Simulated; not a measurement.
# Hf2O5: the cost of one run

Computed with an electronic-structure code (DFT r2SCAN, scalar-relativistic, plane waves, PAW, unless a step's input says otherwise).

2 further runs of the same task are left out: 2 set aside as unsound or not needed. Runs told in other sessions of the task aren't counted.

### 1 Starting point

It takes space group Cmmm (No. 65, orthorhombic). Conventional cell: a = 3.838 Å, b = 13.034 Å, c = 3.858 Å, α = 90.00°, β = 90.00°, γ = 90.00°. Around Ta (site symmetry m2m) lie 6 O at 1.90 to 2.21 Å. O (site symmetry m2m) is surrounded by 2 Ta at 1.93 Å. O (site symmetry m2m) has 3 Ta at 1.99 to 2.21 Å in its first shell of neighbours. Around O (site symmetry mmm) lie 2 Ta at 1.90 Å.

Coordinates:

```
CELL_PARAMETERS angstrom
3.83777 0.00000 -0.03034
0.00000 3.85791 0.00000
-1.86878 0.00000 6.53215
ATOMIC_POSITIONS crystal
Ta 0.64567 0.00000 0.79142
Ta 0.35433 0.00000 0.20858
O 0.64929 0.50000 0.79890
O 0.35071 0.50000 0.20110
O 0.18506 0.00000 0.87023
O 0.81494 0.00000 0.12977
O 0.50000 0.00000 0.50000
```

It goes back to an entry of the Materials Project, which need not be the stable form.

It is the result of an earlier relaxation at this level (volume 13.78 Å³/atom; gap on the mesh: 2.69 eV).

### 2 Ta → Hf: the starting cell

Hf2O5 starts from the relaxed positions of Ta2O5, with all lengths scaled by 1.009, a guess from tabulated radii.

### 3 Probe: one point at the start (Hf2O5)

Contents of input.yaml:

```yaml
crystal:
  lattice:
    - [3.874059178, 0.0, -0.0306251562]
    - [0.0, 3.894391681, 0.0]
    - [-1.8864541036, 0.0, 6.5939240615]
  atoms:
    - { symbol: Hf, position: [0.6456676911, 0.0, 0.7914242754] }
    - { symbol: Hf, position: [0.3543323089, 0.0, 0.2085757246] }
    - { symbol: O, position: [0.649294137, 0.5, 0.7988981684] }
    - { symbol: O, position: [0.350705863, 0.5, 0.2011018316] }
    - { symbol: O, position: [0.1850583496, 0.0, 0.8702266127] }
    - { symbol: O, position: [0.8149416504, 0.0, 0.1297733873] }
    - { symbol: O, position: [0.5, 0.0, 0.5] }
basis:
  ecutwfc: 500
kpoints:
  mp_grid: { grid: [6, 6, 4] }
hamiltonian:
  xc: r2scan
scf:
  occupations: { method: gaussian, width: 0.1 }
output:
  forces: true
  stress: true
  eigenvalues: true
```

The run is started by

```
$ dft run input.yaml --threads 2 --pin off --max-ram 5120MiB --backend cpu --events-out ev --progress --plain --runs-dir out
```

**Question.** How long does this run take on 2 threads of Intel Xeon Platinum 8259CL at 2.50GHz (Skylake/Cascade Lake), shared host, and how much memory does it need?

About 17 s, with a peak of 0.77 GiB.
